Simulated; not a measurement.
# Exchange and kinetic functionals tested on atomic densities: Sr, Lu³⁰⁺, Be⁺, Mc, Cl²⁺, Xe³⁺

The task here is to estimate one member of a computed series from the others.

Program: a radial shooting solver on a logarithmic mesh, Libxc functionals. Level of theory: non-relativistic Kohn-Sham, exchange-only PBE, spin-polarised, spherical densities, point nucleus; open shells are filled with parallel spins first. These are calculated values, not measurements, unless marked.

## The system

| Property | Result |
| --- | --- |
| species | Sr ([Kr] 5s2), Lu³⁰⁺ ([Kr] 4d5), Be⁺ ([He] 2s1), Mc ([Rn] 5f14 6d10 7s2 7p3), Cl²⁺ ([Ne] 3s2 3p3), Xe³⁺ ([Kr] 4d10 5s2 5p3) |

Set-up of the first run:

Settings of this run:

```text
Z 38
configuration [Kr] 5s2
relativity non-relativistic
functional pbe,
spin polarised
nucleus point
```

Among the steps run: Sr, [Kr] 5s2.

One of the session's tables, all rows but one given; the rest of the session is left out.

It belongs to the step «Sr, [Kr] 5s2». From the orbitals of this run (lengths in bohr):

| level | <r> | outermost maximum (interpolated) | 90 % within | nodes |
| --- | --- | --- | --- | --- |
| 2s | 0.1770 | 0.149 | 0.273 | 1 |
| 2p | 0.1522 | 0.118 | 0.248 | 0 |
| 3s | 0.5036 | 0.446 | 0.746 | 2 |
| 3p | 0.5035 | 0.435 | 0.764 | 1 |
| 3d | ? | ? | ? | ? |
| 4s | 1.386 | 1.22 | 2.03 | 3 |
| 4p | 1.581 | 1.34 | 2.37 | 2 |
| 5s | 4.512 | 3.74 | 6.80 | 4 |

Q: Estimate the row for 3d from the others.

The run gave: <r>: 0.4970; outermost maximum (interpolated): 0.376; 90 % within: 0.805; nodes: 0. In the column «<r>» it lies between 2s (0.1770) and 3p (0.5035).

Time and hardware: 6 timed runs behind this took 0.08 to 0.4 s of wall time each (median 0.2 s), on one thread (processor not recorded).
